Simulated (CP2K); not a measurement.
# GFN2-xTB run of AlGeH4Cl (SMILES [Cl][AlH][GeH3])

Aim: the energy change on altering one bond length of AlGeH4Cl at GFN2-xTB, from 2 runs. 

The results are computed with CP2K 2026.2.

2 further runs of the same task are left out: 1 that didn't finish, 1 set aside as unsound or not needed.

## (1) The structure to begin with

AlGeH4Cl: 7 atoms, total charge 0, spin state singlet. As SMILES, `[Cl][AlH][GeH3]`. The coordinates come from a PBE0-D4/def2-TZVP relaxation.

Bond lengths: Cl1–Al2 2.102 Å, Al2–Ge3 2.467 Å, Al2–H4 1.580 Å, Ge3–H5 1.540 Å, Ge3–H6 1.540 Å, Ge3–H7 1.540 Å. Angles: Cl1–Al2–Ge3 116.8°, Cl1–Al2–H4 116.5°, Ge3–Al2–H4 126.7°, Al2–Ge3–H5 111.0°, Al2–Ge3–H6 111.0°, Al2–Ge3–H7 112.3°, H5–Ge3–H6 107.2°, H5–Ge3–H7 107.6°, H6–Ge3–H7 107.6°.

## (2) The energy at GFN2-xTB

molecule.xyz reads:

```xyz
7

Cl    -2.499300    -1.527200    -0.126900
Al    -0.425400    -1.314700     0.144500
Ge     0.501100     0.959800    -0.093300
H      0.379500    -2.632000     0.480000
H      0.225700     1.522500    -1.499900
H     -0.144000     1.926400     0.916800
H      2.023700     0.997300     0.133100
```

qs.inp reads:

```
&GLOBAL
  PROJECT_NAME qs
  RUN_TYPE ENERGY
  PRINT_LEVEL MEDIUM
&END GLOBAL

&FORCE_EVAL
  METHOD QUICKSTEP
  &DFT
    CHARGE 0
    MULTIPLICITY 1
    &QS
      METHOD XTB
      EPS_DEFAULT 1.0E-10
      &XTB
        GFN_TYPE TBLITE
        &TBLITE
          METHOD GFN2
        &END TBLITE
        CHECK_ATOMIC_CHARGES F
      &END XTB
    &END QS
    # cluster boundary conditions
    &POISSON
      PERIODIC NONE
      POISSON_SOLVER ANALYTIC
    &END POISSON
    # self-consistent field
    &SCF
      SCF_GUESS ATOMIC
      EPS_SCF 1.0E-06
      MAX_SCF 150
      ADDED_MOS 2
      &DIAGONALIZATION
        ALGORITHM STANDARD
      &END DIAGONALIZATION
      &MIXING
        METHOD DIRECT_P_MIXING
        ALPHA 0.4
      &END MIXING
      &SMEAR ON
        METHOD FERMI_DIRAC
        ELECTRONIC_TEMPERATURE [K] 300
      &END SMEAR
    &END SCF
    &PRINT
      &MOMENTS
        PERIODIC F
        REFERENCE COM
        MAX_MOMENT 1
      &END MOMENTS
      &MO ON
        ENERGIES T
        OCCUPATION_NUMBERS T
        NDIGITS 6
        &EACH
          QS_SCF 0
        &END EACH
        ADD_LAST NUMERIC
      &END MO
      &HIRSHFELD OFF
      &END HIRSHFELD
    &END PRINT
  &END DFT
  &SUBSYS
    &CELL
      ABC [angstrom] 14.5 14.6 12.4
      PERIODIC NONE
    &END CELL
    &TOPOLOGY
      COORD_FILE_NAME molecule.xyz
      COORD_FILE_FORMAT XYZ
      &CENTER_COORDINATES
      &END CENTER_COORDINATES
    &END TOPOLOGY
  &END SUBSYS
&END FORCE_EVAL
```

Started as:

```bash
$ OMP_NUM_THREADS=1 cp2k.psmp qs.inp > qs.out
```

Standard output:

```text
CP2K| version string:                                       CP2K version 2026.2
[...]
 GLOBAL| Method name                                                        CP2K
[...]
 GLOBAL| Run type                                                         ENERGY
[...]
                             - Atoms:                                          7
[...]
                             - Spherical basis functions:                     31
[...]
 Number of electrons:                                                         18
[...]
  *** SCF run converged in    25 steps ***
[...]
  Fermi energy:                                                -0.27016178205955
[...]
 TB_DIPOLE| Moment [Debye]          1.32340454       1.10532700       0.01491255
 TB_DIPOLE| Derivative [a.u.]       0.00000000       0.00000000       0.00000000
[...]
 ENERGY| Total FORCE_EVAL ( QS ) energy [hartree]             -9.641779754670694
[...]
```

It took 0.22 s on 1 thread of Arm Neoverse V2, shared host.

## (3) The distorted shape at the same level

molecule.xyz reads:

```xyz
7

Cl    -2.638288    -1.868407    -0.091227
Al    -0.564388    -1.655907     0.180173
Ge     0.501100     0.959800    -0.093300
H      0.240512    -2.973207     0.515673
H      0.225700     1.522500    -1.499900
H     -0.144000     1.926400     0.916800
H      2.023700     0.997300     0.133100
```

gas.inp reads:

```
&GLOBAL
    PROJECT_NAME gas
    RUN_TYPE ENERGY
    PRINT_LEVEL MEDIUM
&END GLOBAL

&FORCE_EVAL
    METHOD Quickstep
    &DFT
        # Quickstep
        &QS
            METHOD XTB
            EPS_DEFAULT 1.0E-10
            &XTB
                GFN_TYPE TBLITE
                &TBLITE
                    METHOD GFN2
                &END TBLITE
                CHECK_ATOMIC_CHARGES F
            &END XTB
        &END QS
        # cluster boundary conditions
        &POISSON
            PERIODIC NONE
            POISSON_SOLVER ANALYTIC
        &END POISSON
        # self-consistent field
        &SCF
            SCF_GUESS ATOMIC
            EPS_SCF 1.0E-06
            MAX_SCF 150
            ADDED_MOS 2
            &DIAGONALIZATION
                ALGORITHM STANDARD
            &END DIAGONALIZATION
            &MIXING
                METHOD DIRECT_P_MIXING
                ALPHA 0.4
            &END MIXING
            &SMEAR ON
                METHOD FERMI_DIRAC
                ELECTRONIC_TEMPERATURE [K] 300
            &END SMEAR
        &END SCF
        &PRINT
            &MOMENTS
                PERIODIC F
                REFERENCE COM
                MAX_MOMENT 1
            &END MOMENTS
            &MO ON
                ENERGIES T
                OCCUPATION_NUMBERS T
                NDIGITS 6
                &EACH
                    QS_SCF 0
                &END EACH
                ADD_LAST NUMERIC
            &END MO
            &HIRSHFELD OFF
            &END HIRSHFELD
        &END PRINT
    &END DFT
    # structure
    &SUBSYS
        &CELL
            ABC 14.7 14.9 12.4
            PERIODIC NONE
        &END CELL
        &TOPOLOGY
            COORD_FILE_NAME molecule.xyz
            COORD_FILE_FORMAT XYZ
            &CENTER_COORDINATES
            &END CENTER_COORDINATES
        &END TOPOLOGY
    &END SUBSYS
&END FORCE_EVAL
```

Started as:

```bash
$ OMP_NUM_THREADS=1 cp2k.psmp -i gas.inp -o gas.out
```

Standard output:

```text
CP2K| version string:                                       CP2K version 2026.2
[...]
 GLOBAL| Method name                                                        CP2K
[...]
 GLOBAL| Run type                                                         ENERGY
[...]
                             - Atoms:                                          7
[...]
                             - Spherical basis functions:                     31
[...]
 Number of electrons:                                                         18
[...]
  *** SCF run converged in    29 steps ***
[...]
  Fermi energy:                                                -0.29138346141771
[...]
 TB_DIPOLE| Moment [Debye]          1.03450051       0.39025585       0.08985170
 TB_DIPOLE| Derivative [a.u.]       0.00000000       0.00000000       0.00000000
[...]
 ENERGY| Total FORCE_EVAL ( QS ) energy [hartree]             -9.625788898717465
[...]
```

Wall time 0.24 s (1 thread of Arm Neoverse V2, shared host).

## (4) Results

At GFN2-xTB:

| quantity | value |
| --- | --- |
| first shape: total energy | -9.64178 Eh |
| first shape: dipole moment (from atomic charges alone) | 1.72 D |
| first shape: HOMO energy | -10.47 eV |
| first shape: LUMO energy | -6.46 eV |
| first shape: HOMO–LUMO gap | 4.02 eV |
| first shape: dispersion energy | -9.76 kJ/mol |
| distorted shape: total energy | -9.62579 Eh |
| distorted shape: dipole moment (from atomic charges alone) | 1.11 D |
| distorted shape: HOMO energy | -10.15 eV |
| distorted shape: LUMO energy | -7.03 eV |
| distorted shape: HOMO–LUMO gap | 3.12 eV |
| distorted shape: dispersion energy | -9.59 kJ/mol |
| energy change with the Al2–Ge3 bond stretched from 2.467 to 2.838 Å | 0.435 eV |

In words: With the Al2–Ge3 bond stretched from 2.467 to 2.838 Å the energy rises by 0.44 eV (10.0 kcal/mol). The first shape isn't relaxed at this level, so the change isn't measured from a minimum. The dipole (first shape) comes from point charges on the atoms alone, without atomic dipoles, so it is partial. The dipole (distorted shape) comes from point charges on the atoms alone, without atomic dipoles, so it is partial.
